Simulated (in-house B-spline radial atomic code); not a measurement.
# Eu³⁸⁺: ionisation energy by several methods

Wanted: one ionisation energy, Eu³⁸⁺ to configuration [Ar] 3d6, up the ladder of functionals.

Program: in-house B-spline radial atomic code version 1. Level of theory: Dirac-Coulomb, several functionals; spherical all-electron atom at the radial basis limit. These are calculated values, not measurements, unless marked.

## 1. Starting point

| Property | Result |
| --- | --- |
| element | europium (Z = 63) |
| charge | +38 |
| electrons | 25 |
| configuration | [Ar] 3d7 |
| nucleus | Fermi, rms radius 5.112 fm |

Outer shells as boxes (Hund's rule):

[Ar] 3d7
```
[Ar] core
3d [↑↓][↑↓][↑ ][↑ ][↑ ]
```

The boxes only draw the filling; these runs are spin-restricted and spherical.

## 2. PBE

Settings of the run:

```ini
Z = 63
electrons = 25.0
configuration = [Ar] 3d7
hamiltonian = dirac
method = pbe,pbe
spin_polarised = False
nucleus = fermi
rms_radius = 5.1115
mass_number = 153
atomic_mass = 152.921236789
speed_of_light = 137.035999084
```

From the run's result record (rounded, not every field):

```text
{
  "status": "converged",
  "scf [iteration, energy, orbital gradient]": [
    [1, -9794.37335214, 5.01],
    [2, -9850.08168458, 0.884],
    [3, -9851.972871, 0.354],
    [4, -9852.28594924, 0.143],
    [5, -9852.34405967, 0.0281],
    [6, -9852.34648234, 0.000127],
    [7, -9852.34648237, 9.91e-07],
    [8, -9852.34648237, 2.4e-08]
  ],
  "energy [hartree]": {"total": -9852.34648237, "kinetic": 10781.3699173, "nuclear": -22356.4358457, "coulomb": 1901.44155601, "xc": -178.722109927},
  "breit [hartree]": {"gaunt": 10.32816, "retardation": -1.051316, "frequency_dependence": -0.1405236},
  "qed [hartree]": {"self_energy": 7.634906, "uehling": -1.215617, "wichmann_kroll": 0.03739124},
  "recoil [hartree]": 0.02406966,
  "total_with_corrections [hartree]": -9836.72941712,
  "orbitals [hartree, bohr; first row names the columns]": [
    ["name", "occ", "eps", "<r>", "<r^2>", "<1/r>", "r_max", "density_at_nucleus", "small_component", "breit_shift", "self_energy", "hyperfine_A/g_I (MHz)"],
    ["1s1/2", 2.0, -1842.9711, 0.022317, 0.00067914, 70.226, 0.014198, 232460.0, 0.054964, 5.2344, 3.1426, 87327000.0],
    ["2s1/2", 2.0, -357.21481, 0.094204, 0.010528, 16.793, 0.080563, 30476.0, 0.012204, 0.63624, 0.43057, 10949000.0],
    ["2p1/2", 2.0, -342.74834, 0.07872, 0.007648, 16.758, 0.060941, 1263.2, 0.012231, 0.99592, 0.014426, 3461000.0],
    ["2p3/2", 4.0, -318.73689, 0.085365, 0.0088604, 14.88, 0.066632, "-", 0.011383, 0.70259, 0.046105, 457810.0],
    ["3s1/2", 2.0, -123.66902, 0.24015, 0.065859, 6.3591, 0.22417, 7031.4, 0.0041559, 0.14065, 0.10261, 2509300.0],
    ["3p1/2", 2.0, -117.67245, 0.22877, 0.060681, 6.2825, 0.21081, 326.02, 0.0040975, 0.21442, 0.006176, 785190.0],
    ["3p3/2", 4.0, -112.30586, 0.24005, 0.066597, 5.8059, 0.22204, "-", 0.0038755, 0.15023, 0.012554, 104600.0],
    ["3d3/2", 2.8, -102.46629, 0.2103, 0.051532, 5.6848, 0.17467, "-", 0.0037404, 0.11814, -0.00081845, 53448.0],
    ["3d5/2", 4.2, -101.2507, 0.21381, 0.053126, 5.5656, 0.1778, "-", 0.0036766, 0.087691, 0.0023166, 21597.0]
  ],
  "sum_r [bohr^k]": {"-1": 354.8751, "1": 4.116822, "2": 0.9600415},
  "density_at_nucleus [bohr^-3]": 543110.9,
  "ionisation_energy [hartree]": 103.698765,
  "ionisation_energy_with_corrections [hartree]": 103.63959
}
```

Wall time 0.64 s (1 thread, shared host).

The run also solves the next ion with the same method; the record keeps the difference, ionisation_energy.

## 3. LDA (PW92)

The settings differ from step 2 so:

```diff
@@ -4,3 +4,3 @@
 hamiltonian = dirac
-method = pbe,pbe
+method = lda,pw
 spin_polarised = False
```

Result record:

```text
{
  "status": "converged",
  "scf [iteration, energy, orbital gradient]": [
    [1, -9786.74251097, 4.98],
    [2, -9842.25757864, 0.952],
    [3, -9844.20867122, 0.38],
    [4, -9844.52969683, 0.151],
    [5, -9844.58879491, 0.0305],
    [6, -9844.59132041, 0.000147],
    [7, -9844.59132045, 6.05e-07]
  ],
  "energy [hartree]": {"total": -9844.59132045, "kinetic": 10770.2544072, "nuclear": -22344.8870201, "coulomb": 1900.93893493, "xc": -170.897642478},
  "breit [hartree]": {"gaunt": 10.31597, "retardation": -1.050852, "frequency_dependence": -0.1402954},
  "qed [hartree]": {"self_energy": 7.61777, "uehling": -1.212618, "wichmann_kroll": 0.03730966},
  "recoil [hartree]": 0.02404197,
  "total_with_corrections [hartree]": -9828.99999093,
  "orbitals [hartree, bohr; first row names the columns]": [
    ["name", "occ", "eps", "<r>"],
    ["1s1/2", 2.0, -1841.267, 0.022333],
    ["2s1/2", 2.0, -356.97015, 0.094276],
    ["2p1/2", 2.0, -342.6345, 0.078751],
    ["2p3/2", 4.0, -318.65311, 0.085396],
    ["3s1/2", 2.0, -123.5604, 0.24034],
    ["3p1/2", 2.0, -117.61816, 0.22883],
    ["3p3/2", 4.0, -112.25148, 0.24015],
    ["3d3/2", 2.8, -102.45877, 0.21027],
    ["3d5/2", 4.2, -101.24245, 0.21377]
  ],
  "sum_r [bohr^k]": {"-1": 354.6917, "1": 4.11786, "2": 0.9605569},
  "ionisation_energy [hartree]": 103.691648,
  "ionisation_energy_with_corrections [hartree]": 103.632485
}
```

It took 0.59 s on 1 thread, shared host.

## 4. AM05

The settings differ from step 3 so:

```diff
@@ -4,3 +4,3 @@
 hamiltonian = dirac
-method = lda,pw
+method = am05
 spin_polarised = False
```

Result record:

```text
{
  "status": "converged",
  "scf [iteration, energy, orbital gradient]": [
    [1, -9787.56795636, 4.98],
    [2, -9843.10914329, 0.949],
    [3, -9845.02506672, 0.38],
    [4, -9845.34157895, 0.152],
    [5, -9845.4002425, 0.0302],
    [6, -9845.40269398, 0.000152],
    [7, -9845.40269402, 1.05e-06],
    [8, -9845.40269402, 1.9e-08]
  ],
  "energy [hartree]": {"total": -9845.40269402, "kinetic": 10771.5296185, "nuclear": -22346.2397832, "coulomb": 1901.02775625, "xc": -171.720285579},
  "breit [hartree]": {"gaunt": 10.31651, "retardation": -1.050647, "frequency_dependence": -0.1402864},
  "qed [hartree]": {"self_energy": 7.620745, "uehling": -1.213147, "wichmann_kroll": 0.0373233},
  "recoil [hartree]": 0.02404728,
  "total_with_corrections [hartree]": -9829.80815362,
  "orbitals [hartree, bohr; first row names the columns]": [
    ["name", "occ", "eps", "<r>"],
    ["1s1/2", 2.0, -1841.3699, 0.022331],
    ["2s1/2", 2.0, -356.98204, 0.094265],
    ["2p1/2", 2.0, -342.59712, 0.078754],
    ["2p3/2", 4.0, -318.62031, 0.085397],
    ["3s1/2", 2.0, -123.58111, 0.24027],
    ["3p1/2", 2.0, -117.62027, 0.22881],
    ["3p3/2", 4.0, -112.25551, 0.24009],
    ["3d3/2", 2.8, -102.45279, 0.21026],
    ["3d5/2", 4.2, -101.23699, 0.21376]
  ],
  "sum_r [bohr^k]": {"-1": 354.7132, "1": 4.117372, "2": 0.9601985},
  "ionisation_energy [hartree]": 103.685496,
  "ionisation_energy_with_corrections [hartree]": 103.626355
}
```

Wall time 0.69 s (1 thread, shared host).

## 5. Results

| method | rung | total energy (hartree) | ΔSCF (eV) | with Breit, QED, recoil (eV) | −ε highest (eV) | corrected ΔSCF less tabulated (eV) |
| --- | --- | --- | --- | --- | --- | --- |
| LDA (PW92) | LDA | -9844.5913 | 2821.59 | 2819.98 | 2754.95 (3d5/2) | +12.98 |
| PBE | GGA | -9852.3465 | 2821.79 | 2820.18 | 2755.17 (3d5/2) | +13.18 |
| AM05 | GGA | -9845.4027 | 2821.43 | 2819.82 | 2754.80 (3d5/2) | +12.82 |

Tables give 2807 ± 4 eV (tabulated theoretical; NIST Atomic Spectra Database) for the ionisation energy. AM05 misses by +12.82 eV, the least, and PBE by +13.18 eV (0.47 %), the most. All methods miss on the same side by much the same amount, which points to something that they share. Open shells are averaged (over orientations, and over spins where the run is restricted), while tables refer to the lowest levels.

Members of this set that are not shown: 1 used exact exchange with fractional occupations of an open shell, which is unsound here.

Cost against accuracy (CPU time on one thread of a shared host; * marks runs that also wrote radial tables):

| method | CPU time | miss (eV) |
| --- | --- | --- |
| LDA (PW92) | 0.58 s | +12.98 |
| PBE | 0.63 s | +13.18 |
| AM05 | 0.65 s | +12.82 |
